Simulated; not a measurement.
# CH₅B₂Cl, SMILES BB(C)Cl: a rigid scan of one bond length

Computed with an electronic-structure code, Python API.

The cells in order, each with its output:

```python
import warnings

import dft as az
import matplotlib.pyplot as plt
import numpy as np
```

```python
BASIS = "6-31G*"
XC = "r2scan0"
```

```python
warnings.simplefilter("ignore", az.DeckWarning)

ch5b2cl = (
    az.Crystal.molecule()
    .atom("B", [-0.324, 1.3632, -0.6141])
    .atom("B", [-0.3, -0.2398, -0.4313])
    .atom("C", [0.4609, -0.8581, 0.7853])
    .atom("Cl", [-1.0599, -1.3287, -1.6526])
    .atom("H", [-0.9585, 1.8612, -1.5587])
    .atom("H", [0.1609, 2.1375, 0.1483])
    .atom("H", [0.4623, -1.965, 0.7684])
    .atom("H", [1.5967, -0.5324, 0.7466])
    .atom("H", [0.05, -0.4842, 1.7912])
)
```

```python
symbols = [site.symbol for site in ch5b2cl.cartesian_sites]
start = np.array([site.position_ang for site in ch5b2cl.cartesian_sites])
axis = (start[0] - start[1]) / np.linalg.norm(start[0] - start[1])
moving = [0, 4, 5]
lengths, energies = [1.37, 1.48, 1.61, 1.77, 2.02, 2.42, 2.9, 3.55], []
for length in lengths:
    xyz = start.copy()
    xyz[moving] += (length - np.linalg.norm(start[0] - start[1])) * axis
    point = az.Crystal.molecule()
    for symbol, place in zip(symbols, xyz):
        point = point.atom(symbol, place.tolist())
    model = point.calculation().basis(gaussian=BASIS).functional(XC)
    report = model.run(threads=1, pin="off").report
    energies.append(report["free_energy_ev"])
    print(f"r = {length:6.3f} A  E = {energies[-1]:.5f} eV  <S^2> = {abs(report['mean_field']['state']['spin_squared']):.3f}")
```

    r =  1.370 A  E = -14988.12003 eV  <S^2> = 0.000
    r =  1.480 A  E = -14989.30263 eV  <S^2> = 0.000
    r =  1.610 A  E = -14989.95066 eV  <S^2> = 0.000
    r =  1.770 A  E = -14990.09187 eV  <S^2> = 0.000
    r =  2.020 A  E = -14989.61241 eV  <S^2> = 0.000
    r =  2.420 A  E = -14988.32209 eV  <S^2> = 0.000
    r =  2.900 A  E = -14986.85684 eV  <S^2> = 0.000
    r =  3.550 A  E = -14985.41337 eV  <S^2> = 0.000

```python
print("energy above the lowest point (eV):", [round(e - min(energies), 3) for e in energies])
plt.figure(figsize=(4.5, 3))
plt.plot(lengths, np.array(energies) - min(energies), "o-")
plt.xlabel("bond length (A)")
plt.ylabel("E - E(min) (eV)")
plt.tight_layout()
plt.savefig("scan.png", dpi=100)
```

    energy above the lowest point (eV): [1.972, 0.789, 0.141, 0.0, 0.479, 1.77, 3.235, 4.678]

Caveats:
- Total energies depend on the basis set; only differences at equal settings carry meaning.
- The rest of the molecule is held rigid at a force-field or estimated start geometry, and the basis set is modest; single-reference methods fail as a bond breaks.
- The orbitals are restricted, so S² is zero by construction.
- Toward dissociation an unrestricted state can lie under the restricted one, by tenths of an eV for polar bonds under a functional and by 1 to 2 eV or more for others.
- The whole script took 27 s on 1 thread of Arm Neoverse V2, on a shared host, peak memory 0.25 GiB.
